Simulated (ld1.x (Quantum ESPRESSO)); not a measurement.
**Eu: generating and testing a PAW potential**

Do these settings give a usable potential? It is generated, then checked for transferability, scattering, ghosts and hardness.

Program: ld1.x (Quantum ESPRESSO) 7.5. Reference atom: PBE, scalar-relativistic, spherical and spin-unpolarised. All values are calculated.

## 1. Settings

The settings as typed:

* element: europium (Eu, Z = 63)
* type: PAW
* frozen core: [Kr] 4d10
* valence charge: 17
* reference configuration: 4f7 5s2 5p6 5d0.5 6s1.5 6p0
* partial waves: 5s (bound): rcut 1.80, rcutus 2.40 bohr; 6s (bound): rcut 1.80, rcutus 2.40 bohr; 5p (bound): rcut 3.00, rcutus 3.20 bohr; 6p (bound, empty): rcut 3.00, rcutus 3.20 bohr; 5d (bound): rcut 1.95, rcutus 2.35 bohr; 5d channel at 4.2 Ry: rcut 1.95, rcutus 2.35 bohr; 4f (bound): rcut 1.15, rcutus 1.50 bohr; 4f channel at 1 Ry: rcut 1.15, rcutus 1.50 bohr
* local potential: all-electron potential smoothed inside 1.70 bohr (lloc = -1)
* core correction: Bessel-smoothed model core, default radius (core density twice the valence density)
* augmentation charge: PSQ, radius 1.05 bohr

## 2. Generation

Eu.in reads:

```
 &input
   title='Eu', zed=63., rel=1, dft='PBE', iswitch=3,
   config='[Xe] 4f7 5d0.5 6s1.5 6p0',
   nld=4, rlderiv=3.50, eminld=-5.0, emaxld=5.0, deld=0.02
 /
 &inputp
   pseudotype=3, lpaw=.true., tm=.true., lloc=-1, rcloc=1.70,
   nlcc=.true., new_core_ps=.true.,
   which_augfun='PSQ', rmatch_augfun=1.05,
   file_pseudopw='Eu.UPF', file_wfcaegen='ae.wfc', file_wfcncgen='nc.wfc', file_beta='beta', file_chi='chi', file_wfcusgen='us.wfc'
 /
8
5S  1  0   2.00   0.00  1.80  2.40  0.0
6S  2  0   1.50   0.00  1.80  2.40  0.0
5P  2  1   6.00   0.00  3.00  3.20  0.0
6P  3  1   0.00   0.00  3.00  3.20  0.0
5D  3  2   0.50   0.00  1.95  2.35  0.0
5D  3  2   0.00   4.20  1.95  2.35  0.0
4F  4  3   7.00   0.00  1.15  1.50  0.0
4F  4  3   0.00   1.00  1.15  1.50  0.0
 &test
   configts(1)='4f7 5s2 5p6 5d0.5 6s1.5 6p0'
 /
```

Launch:

```console
$ ld1.x < Eu.in > Eu.out
```

Output in Eu.out (without the banner and most projector matrices):

```text
     Program LD1 v.7.5
     --------------------------- All-electron run ----------------------------

     Eu
     scalar relativistic calculation

     atomic number is 63.00
     dft =PBE   lsd =0 sic =0 latt =0  beta=0.20 tr2=1.0E-14
     Exchange-correlation= PBE
                           (   1   4   3   4   0   0   0)
     mesh =1261 r(mesh) = 100.16965 a.u. xmin = -7.00 dx = 0.01250
     1 Ry =  13.60569312 eV, c = 137.03599908

     n l     nl                  e(Ry)          e(Ha)          e(eV)
     1 0     1S 1( 2.00)     -3555.1995     -1777.5998    -48370.9538
     2 0     2S 1( 2.00)      -583.7726      -291.8863     -7942.6307
     2 1     2P 1( 6.00)      -520.0803      -260.0401     -7076.0526
     3 0     3S 1( 2.00)      -128.4328       -64.2164     -1747.4173
     3 1     3P 1( 6.00)      -108.6147       -54.3073     -1477.7777
     4 0     4S 1( 2.00)       -25.4658       -12.7329      -346.4796
     4 1     4P 1( 6.00)       -18.9477        -9.4738      -257.7964
     3 2     3D 1(10.00)       -82.1344       -41.0672     -1117.4960
     5 0     5S 1( 2.00)        -3.2392        -1.6196       -44.0715
     5 1     5P 1( 6.00)        -1.7067        -0.8534       -23.2212
     4 2     4D 1(10.00)        -9.8703        -4.9352      -134.2924
     4 3     4F 1( 7.00)        -0.1596        -0.0798        -2.1717
     5 2     5D 1( 0.50)        -0.0928        -0.0464        -1.2623
     6 0     6S 1( 1.50)        -0.2522        -0.1261        -3.4311
     6 1     6P 1( 0.00)        -0.0819        -0.0410        -1.1149

     final scf error:  2.2E-15 reached in  33 iterations

     Etot =  -21688.056553 Ry,  -10844.028277 Ha, -295081.041895 eV

     Ekin =   23237.036118 Ry,   11618.518059 Ha,  316155.982509 eV
     Encl =  -52867.762644 Ry,  -26433.881322 Ha, -719302.554638 eV
     Eh   =    8426.713213 Ry,    4213.356607 Ha,  114651.274018 eV
     Exc  =    -484.043240 Ry,    -242.021620 Ha,   -6585.743784 eV

     normalization and overlap integrals

     s(1S/1S) =  1.000000  <r> =   0.0223  <r2> =    0.0007  r(max) =   0.0142
     s(2S/2S) =  1.000000  <r> =   0.0951  <r2> =    0.0107  r(max) =   0.0806
     s(2P/2P) =  1.000000  <r> =   0.0839  <r2> =    0.0086  r(max) =   0.0652
     s(3S/3S) =  1.000000  <r> =   0.2495  <r2> =    0.0711  r(max) =   0.2275
     s(3P/3P) =  1.000000  <r> =   0.2480  <r2> =    0.0713  r(max) =   0.2247
     s(4S/4S) =  1.000000  <r> =   0.5660  <r2> =    0.3615  r(max) =   0.5256
     s(4P/4P) =  1.000000  <r> =   0.5993  <r2> =    0.4085  r(max) =   0.5526
     s(3D/3D) =  1.000000  <r> =   0.2259  <r2> =    0.0600  r(max) =   0.1839
     s(5S/5S) =  1.000000  <r> =   1.3820  <r2> =    2.1512  r(max) =   1.2298
     s(5P/5P) =  1.000000  <r> =   1.6342  <r2> =    3.0444  r(max) =   1.4111
     s(4D/4D) =  1.000000  <r> =   0.6540  <r2> =    0.4965  r(max) =   0.5737
     s(4F/4F) =  1.000001  <r> =   0.9832  <r2> =    1.3773  r(max) =   0.5956
     s(5D/5D) =  1.000000  <r> =   3.5716  <r2> =   16.4798  r(max) =   2.1855
     s(6S/6S) =  1.000000  <r> =   4.3428  <r2> =   21.5159  r(max) =   3.6487
     s(6P/6P) =  1.000000  <r> =   6.2549  <r2> =   45.2633  r(max) =   5.0499

     ------------------------ End of All-electron run ------------------------

     --------------------- Generating PAW atomic setup --------------------

      Generating local potential from pseudized AE potential:
      Matching radius rcloc =   1.7000

      Local pseudo, rcloc= 1.702 Estimated cut-off energy=     8.64 Ry

      Computing core charge for nlcc:

       r > 0.87 : true rho core
      Core charge pseudized with two Bessel functions
      Integrated core pseudo-charge :  25.64
      Wfc-us  5S rcutus= 2.415  Estimated cut-off energy=     9.65 Ry
      Wfc-us  6S rcutus= 2.415  Estimated cut-off energy=    19.59 Ry
      Wfc-us  5P rcutus= 3.180  Estimated cut-off energy=     8.72 Ry
      Wfc-us  6P rcutus= 3.180  Estimated cut-off energy=    16.36 Ry
      Wfc-us  5D rcutus= 2.356  Estimated cut-off energy=    20.07 Ry
      Wfc-us  5D rcutus= 2.356  Estimated cut-off energy=    38.63 Ry
      Wfc-us  4F rcutus= 1.502  Estimated cut-off energy=    70.34 Ry
      Wfc-us  4F rcutus= 1.502  Estimated cut-off energy=   107.77 Ry

     Required augmentation: PSQ   radius:    1.050000

     Q pseudized with Bessel functions
     Expected ecutrho=     511.1298 due to l1=  3   l2=  3

     Estimated PAW energy = -641.893732 Ryd

     The PAW screened D coefficients
     6.32848     4.32834     0.00000     0.00000     0.00000     0.00000
     0.00000     0.00000
     4.32834     2.45925     0.00000     0.00000     0.00000     0.00000
     0.00000     0.00000
     0.00000     0.00000    -0.63733     0.98187     0.00000     0.00000
     0.00000     0.00000
     0.00000     0.00000     0.98187     1.03897     0.00000     0.00000
     0.00000     0.00000
     0.00000     0.00000     0.00000     0.00000     0.16612     0.43563
     0.00000     0.00000
     0.00000     0.00000     0.00000     0.00000     0.43563     0.26338
     0.00000     0.00000
     0.00000     0.00000     0.00000     0.00000     0.00000     0.00000
    -1.98159    -1.20233
     0.00000     0.00000     0.00000     0.00000     0.00000     0.00000
    -1.20233    -1.02982

     The PAW descreened D coefficients (US)
     2.33357    -0.00486     0.00000     0.00000     0.00000     0.00000
     0.00000     0.00000
    -0.00486    -0.60528     0.00000     0.00000     0.00000     0.00000
     0.00000     0.00000
     0.00000     0.00000     5.65927     0.05174     0.00000     0.00000
     0.00000     0.00000
     0.00000     0.00000     0.05174    -1.12945     0.00000     0.00000
     0.00000     0.00000
     0.00000     0.00000     0.00000     0.00000     0.31157     0.14519
     0.00000     0.00000
     0.00000     0.00000     0.00000     0.00000     0.14519    -1.58509
     0.00000     0.00000
     0.00000     0.00000     0.00000     0.00000     0.00000     0.00000
     6.96678     3.86524
     0.00000     0.00000     0.00000     0.00000     0.00000     0.00000
     3.86524     4.34707

     ------------------- End of pseudopotential generation -------------------

     [... the all-electron block is printed once more ...]


     Computing logarithmic derivative in   3.49256
     Computing logarithmic derivative in   3.49256
     Computing the partial wave expansion
     R is outside the sphere for l=    0 j= 0.00
     R is outside the sphere for l=    0 j= 0.00
     R is outside the sphere for l=    1 j= 0.00
     R is outside the sphere for l=    1 j= 0.00
     R is outside the sphere for l=    2 j= 0.00
     R is outside the sphere for l=    2 j= 0.00
     R is outside the sphere for l=    3 j= 0.00
     R is outside the sphere for l=    3 j= 0.00

     ---------------------- Testing the pseudopotential ----------------------

     Eu
     scalar relativistic calculation

     atomic number is 63.00   valence charge is 17.00
     dft = SLA  PW   PBX  PBC   lsd =0 sic =0 latt =0  beta=0.20 tr2=1.0E-14
     mesh =1261 r(mesh) = 100.16965 xmin = -7.00 dx = 0.01250

     n l     nl             e AE (Ry)        e PS (Ry)    De AE-PS (Ry)
     4 3     4F   1( 7.00)       -0.15962       -0.15983        0.00021
     1 0     5S   1( 2.00)       -3.23919       -3.23935        0.00016
     2 1     5P   1( 6.00)       -1.70673       -1.70687        0.00014
     3 2     5D   1( 0.50)       -0.09278       -0.09285        0.00007
     2 0     6S   1( 1.50)       -0.25218       -0.25223        0.00005
     3 1     6P   1( 0.00)       -0.08195       -0.08198        0.00004

     eps = 8.4E-15  iter =  8

     Etot =  -21688.056553 Ry,  -10844.028277 Ha, -295081.041895 eV
     Etotps =  -641.893742 Ry,    -320.946871 Ha,   -8733.409265 eV

     Ekin =     369.211964 Ry,     184.605982 Ha,    5023.384676 eV
     Encl =    -704.943433 Ry,    -352.471717 Ha,   -9591.244019 eV
     Ehrt =     177.880578 Ry,      88.940289 Ha,    2420.188553 eV
     Ecxc =    -484.042850 Ry,    -242.021425 Ha,   -6585.738475 eV
     (Ecc =     -90.938087 Ry,     -45.469044 Ha,   -1237.275710 eV)

     ---------------------- End of pseudopotential test ----------------------
```

It took 2.4 s on 1 thread, shared host. This counts the later configuration tests of the new file too.

All-electron and pseudo partial waves u(r) = r·R(r), from the program's wave files:

```csv
r (bohr),5d AE,5d PS,6p AE,6p PS
0.160,0.1326,0.0016,0.0613,0.0238
0.320,-0.0873,0.0122,-0.0328,0.0910
0.480,-0.2120,0.0386,-0.0963,0.1906
0.640,-0.1531,0.0839,-0.0380,0.3061
0.800,-0.0157,0.1467,0.0531,0.4185
0.960,0.1296,0.2216,0.1243,0.5099
1.120,0.2547,0.3005,0.1621,0.5661
1.280,0.3527,0.3749,0.1692,0.5789
1.440,0.4245,0.4375,0.1530,0.5472
1.600,0.4742,0.4840,0.1211,0.4763
1.760,0.5062,0.5139,0.0797,0.3767
1.920,0.5248,0.5295,0.0334,0.2617
2.080,0.5334,0.5351,-0.0146,0.1446
2.240,0.5347,0.5348,-0.0620,0.0367
2.400,0.5308,0.5308,-0.1077,-0.0550
2.560,0.5233,0.5233,-0.1507,-0.1279
2.720,0.5134,0.5134,-0.1906,-0.1835
2.880,0.5019,0.5019,-0.2273,-0.2261
3.040,0.4894,0.4894,-0.2606,-0.2606
3.200,0.4764,0.4764,-0.2907,-0.2907
3.360,0.4630,0.4630,-0.3177,-0.3177
3.520,0.4496,0.4496,-0.3416,-0.3416
3.680,0.4360,0.4360,-0.3625,-0.3625
3.840,0.4225,0.4225,-0.3806,-0.3806
4.000,0.4089,0.4089,-0.3959,-0.3959
4.160,0.3954,0.3954,-0.4086,-0.4086
```

## 3. Configuration tests

Eu.test.in reads:

```
 &input
   title='Eu', zed=63., rel=1, dft='PBE', iswitch=2,
   config='[Xe] 4f7 5d0.5 6s1.5 6p0'
 /
 &test
   file_pseudo='Eu.UPF', nconf=8,
   configts(1)='4f7 5s2 5p6 5d0.5 6s1.5 6p0',
   configts(2)='4f7 5s2 5p6 5d0 6s2 6p0',
   configts(3)='4f7 5s2 5p6 5d0 6s1 6p0',
   configts(4)='4f7 5s2 5p6 5d0 6s0 6p0',
   configts(5)='4f6 5s2 5p6 5d1 6s2 6p0',
   configts(6)='4f7 5s2 5p5 5d0 6s2 6p0',
   configts(7)='4f7 5s1 5p6 5d0 6s2 6p0',
   configts(8)='4f7 5s2 5p6 5d0 6s1 6p1'
 /
```

Launch:

```console
$ ld1.x < Eu.test.in > Eu.test.out
```

Eu.test.out, the pseudopotential blocks:

```text
     ---------------------- Testing the pseudopotential ----------------------

     Eu
     scalar relativistic calculation

     atomic number is 63.00   valence charge is 17.00
     dft =SLA  PW   PBX  PBC   lsd =0 sic =0 latt =0  beta=0.20 tr2=1.0E-14
     mesh =1261 r(mesh) = 100.16965 xmin = -7.00 dx = 0.01250

     n l     nl             e AE (Ry)        e PS (Ry)    De AE-PS (Ry)
     4 3     4F   1( 7.00)       -0.15962       -0.15983        0.00021
     1 0     5S   1( 2.00)       -3.23919       -3.23935        0.00016
     2 1     5P   1( 6.00)       -1.70673       -1.70687        0.00014
     3 2     5D   1( 0.50)       -0.09278       -0.09285        0.00007
     2 0     6S   1( 1.50)       -0.25218       -0.25223        0.00005
     3 1     6P   1( 0.00)       -0.08195       -0.08198        0.00004

     eps = 8.4E-15  iter =  8

     Etot =  -21688.056553 Ry,  -10844.028277 Ha, -295081.041895 eV
     Etotps =  -641.893742 Ry,    -320.946871 Ha,   -8733.409265 eV

     Ekin =     369.211964 Ry,     184.605982 Ha,    5023.384676 eV
     Encl =    -704.943433 Ry,    -352.471717 Ha,   -9591.244019 eV
     Ehrt =     177.880578 Ry,      88.940289 Ha,    2420.188553 eV
     Ecxc =    -484.042850 Ry,    -242.021425 Ha,   -6585.738475 eV
     (Ecc =     -90.938087 Ry,     -45.469044 Ha,   -1237.275710 eV)

     ---------------------- End of pseudopotential test ----------------------

     ---------------------- Testing the pseudopotential ----------------------

     Eu
     [...]
     n l     nl             e AE (Ry)        e PS (Ry)    De AE-PS (Ry)
     4 3     4F   1( 7.00)       -0.19965       -0.21312        0.01346  !
     1 0     5S   1( 2.00)       -3.28277       -3.29237        0.00961  !
     2 1     5P   1( 6.00)       -1.74730       -1.75561        0.00831  !
     3 2     5D   1( 0.00)       -0.11443       -0.11619        0.00176
     2 0     6S   1( 2.00)       -0.26626       -0.26628        0.00002
     3 1     6P   1( 0.00)       -0.08792       -0.08779       -0.00012

     eps = 2.4E-16  iter = 15

     Etot =  -21688.134426 Ry,  -10844.067213 Ha, -295082.101416 eV
     Etotps =  -641.971286 Ry,    -320.985643 Ha,   -8734.464317 eV
     dEtot_ae =      -0.077873 Ry
     dEtot_ps =      -0.077545 Ry,   Delta E=      -0.000329 Ry

     [...]
     ---------------------- End of pseudopotential test ----------------------

     ---------------------- Testing the pseudopotential ----------------------

     Eu
     [...]
     n l     nl             e AE (Ry)        e PS (Ry)    De AE-PS (Ry)
     4 3     4F   1( 7.00)       -0.65419       -0.67445        0.02026  !
     1 0     5S   1( 2.00)       -3.74202       -3.75685        0.01483  !
     2 1     5P   1( 6.00)       -2.20537       -2.21842        0.01305  !
     3 2     5D   1( 0.00)       -0.52385       -0.52812        0.00427
     2 0     6S   1( 1.00)       -0.62670       -0.62758        0.00088
     3 1     6P   1( 0.00)       -0.39243       -0.39469        0.00225

     eps = 7.7E-15  iter = 17

     Etot =  -21687.692061 Ry,  -10843.846031 Ha, -295076.082731 eV
     Etotps =  -641.528404 Ry,    -320.764202 Ha,   -8728.438601 eV
     dEtot_ae =       0.364492 Ry
     dEtot_ps =       0.365337 Ry,   Delta E=      -0.000845 Ry

     [...]
     ---------------------- End of pseudopotential test ----------------------

     ---------------------- Testing the pseudopotential ----------------------

     Eu
     [...]
     n l     nl             e AE (Ry)        e PS (Ry)    De AE-PS (Ry)
     4 3     4F   1( 7.00)       -1.18690       -1.23891        0.05201  !
     1 0     5S   1( 2.00)       -4.28010       -4.31891        0.03881  !
     2 1     5P   1( 6.00)       -2.73905       -2.77129        0.03224  !
     3 2     5D   1( 0.00)       -1.00115       -1.01642        0.01527  !
     2 0     6S   1( 0.00)       -1.02646       -1.03167        0.00521  !
     3 1     6P   1( 0.00)       -0.72712       -0.74390        0.01678  !

     eps = 3.3E-15  iter = 15

     Etot =  -21686.866256 Ry,  -10843.433128 Ha, -295064.847080 eV
     Etotps =  -640.699576 Ry,    -320.349788 Ha,   -8717.161821 eV
     dEtot_ae =       1.190297 Ry
     dEtot_ps =       1.194165 Ry,   Delta E=      -0.003868 Ry

     [...]
     ---------------------- End of pseudopotential test ----------------------
```

4 tests gave no usable energy difference (4f6 5s2 5p6 5d1 6s2 6p0; 4f7 5s2 5p5 5d0 6s2 6p0; 4f7 5s1 5p6 5d0 6s2 6p0; 4f7 5s2 5p6 5d0 6s1 6p1); the test run stopped with "negative rho".

Energies count from the reference configuration 4f7 5s2 5p6 5d0.5 6s1.5 6p0; the error is all-electron less pseudo.

```csv
valence configuration,charge,ΔE all-electron (eV),error AE − PS (meV)
4f7 5s2 5p6 5d0 6s2 6p0,0,-1.060,-4.5
4f7 5s2 5p6 5d0 6s1 6p0,+1,4.959,-11
4f7 5s2 5p6 5d0 6s0 6p0,+2,16.195,-53
```

## 4. Does it scatter like the atom?

Taken from the files of the generation run. The phase is arctan(r·u′/u) with u = r·R, unwrapped, with energies in Ry. A pole is an energy at which the radial function vanishes at the test radius. The pseudo phase is shifted by a multiple of π to meet the all-electron one at the reference energy. Levels narrower than the energy grid can be missing from the poles. Left out: p, where the overlap operator is not positive , so their phases aren't trusted. The last column is the largest difference on the grid between −1 and +1 Ry.

| channel | radius (bohr) | reference (Ry) | poles AE | poles PS | window around the reference with phases within 0.05 rad (Ry) | largest difference near zero (rad) |
| --- | --- | --- | --- | --- | --- | --- |
| s | 3.49 | -0.25 | -3.22, 1.26 | -3.22, 1.25, 4.73 | below 2.9 | 0.001 |
| d | 3.49 | -0.09 | 0.37, 3.99 | 0.37, 3.99 | the whole range | 0.001 |
| f | 3.49 | -0.16 | -0.14, 2.51 | -0.14, 2.51 | the whole range | 0.000 |

Phases (rad) along the scan:

```csv
E (Ry),d AE,d PS,f AE,f PS
-5.00,1.442,1.442,1.449,1.449
-4.48,1.434,1.434,1.443,1.443
-3.96,1.425,1.425,1.435,1.435
-3.44,1.415,1.415,1.427,1.427
-2.92,1.401,1.401,1.417,1.417
-2.40,1.382,1.382,1.403,1.403
-1.88,1.355,1.355,1.387,1.387
-1.36,1.312,1.312,1.363,1.363
-0.84,1.218,1.218,1.327,1.327
-0.32,0.752,0.752,1.235,1.235
0.20,-1.443,-1.443,-1.926,-1.926
0.72,-1.719,-1.719,-2.216,-2.216
1.24,-1.931,-1.929,-3.598,-3.598
1.76,-2.696,-2.683,-4.464,-4.464
2.28,-4.224,-4.220,-4.662,-4.662
2.80,-4.530,-4.529,-4.766,-4.766
3.32,-4.637,-4.637,-4.871,-4.870
3.84,-4.698,-4.698,-5.094,-5.090
4.36,-4.745,-4.745,-6.572,-6.530
4.88,-4.792,-4.792,-7.565,-7.558
```

## 5. Cutoff and ghost test in a Bessel basis

This step uses the generator's waves and projectors in a separate script. Basis: spherical Bessel functions vanishing at 20 bohr, q² up to the cutoff; potential fixed at the reference.

No cutoffs are read. The overlap operator is not positive in p (lowest eigenvalue -0.668), so the test is not defined there. The ghost test is not conclusive.

## 6. Outcome

| quantity | value |
| --- | --- |
| cutoffs | not determined |
| bound ghosts | not determined |
| largest test error (AE − PS) | -53 meV, for 4f7 5s2 5p6 5d0 6s0 6p0 (4 tests unsolved) |
| largest phase difference near zero energy, channels read | 0.001 rad |
| lowest eigenvalue of the overlap (Bessel basis) | -0.668 (p) |
| density cutoff estimated by the generator | 511 Ry |

**Reading.** The overlap operator is not positive definite in p, so a plane-wave run would break down once the basis is large enough. The worst unpolarised test, 4f7 5s2 5p6 5d0 6s0 6p0, is off by 53 meV on 16.2 eV; by total energies transferability rates as fair where solved. The test run broke off, so later configurations gave nothing; the verdict rests on few tests. No cutoffs are read. Ghosts could not be judged. Near zero energy the phases of the channels with partial waves that could be evaluated agree within 0.001 rad. These are tests on the free atom; a crystal test is still owed.
